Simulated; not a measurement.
**Exchange and kinetic functionals tested on atomic densities: No, Ac⁺, Am²⁺, Am²²⁺, K, Rf⁴⁺**

One table from this session's results is given with a row withheld; the runs are named, their logs left out.

Program: a radial shooting solver on a logarithmic mesh, Libxc functionals. Level of theory: non-relativistic Kohn-Sham, LDA (Slater exchange, Perdew-Wang correlation), spin-polarised, spherical densities, point nucleus; open shells are filled with parallel spins first. These are calculated values, not measurements, unless marked.

### Starting point

| Property | Result |
| --- | --- |
| species | No ([Rn] 5f14 7s2), Ac⁺ ([Rn] 7s2), Am²⁺ ([Rn] 5f7), Am²²⁺ ([Xe] 4f14 5d5), K ([Ar] 4s1), Rf⁴⁺ ([Rn] 5f14) |

Set-up of the first run:

The run's settings:

```text
Z 102
configuration [Rn] 5f14 7s2
relativity non-relativistic
functional lda,pw
spin polarised
nucleus point
```

Among the steps run: No, [Rn] 5f14 7s2.

One of the session's tables, all rows but one given; the rest of the session is left out.

It belongs to the step «No, [Rn] 5f14 7s2». Sizes of the orbitals, from the radial functions (bohr):

| level | <r> | outermost maximum (interpolated) | 90 % within | nodes |
| --- | --- | --- | --- | --- |
| 4f | ? | ? | ? | ? |
| 5s | 0.6426 | 0.614 | 0.904 | 4 |
| 5p | 0.6640 | 0.627 | 0.942 | 3 |
| 5d | 0.7212 | 0.660 | 1.05 | 2 |
| 6s | 1.486 | 1.33 | 2.13 | 5 |
| 6p | 1.692 | 1.46 | 2.47 | 4 |
| 5f | 0.9721 | 0.757 | 1.54 | 1 |
| 7s | 4.493 | 3.81 | 6.62 | 6 |

Estimate the missing values for 4f.

The run gave: <r>: 0.2906; outermost maximum (interpolated): 0.240; 90 % within: 0.443; nodes: 0. In the column «<r>» it is the lowest.

Cost: 6 timed runs behind this needed 0.16 to 0.38 s of wall time each (median 0.34 s), on one thread (processor not recorded).
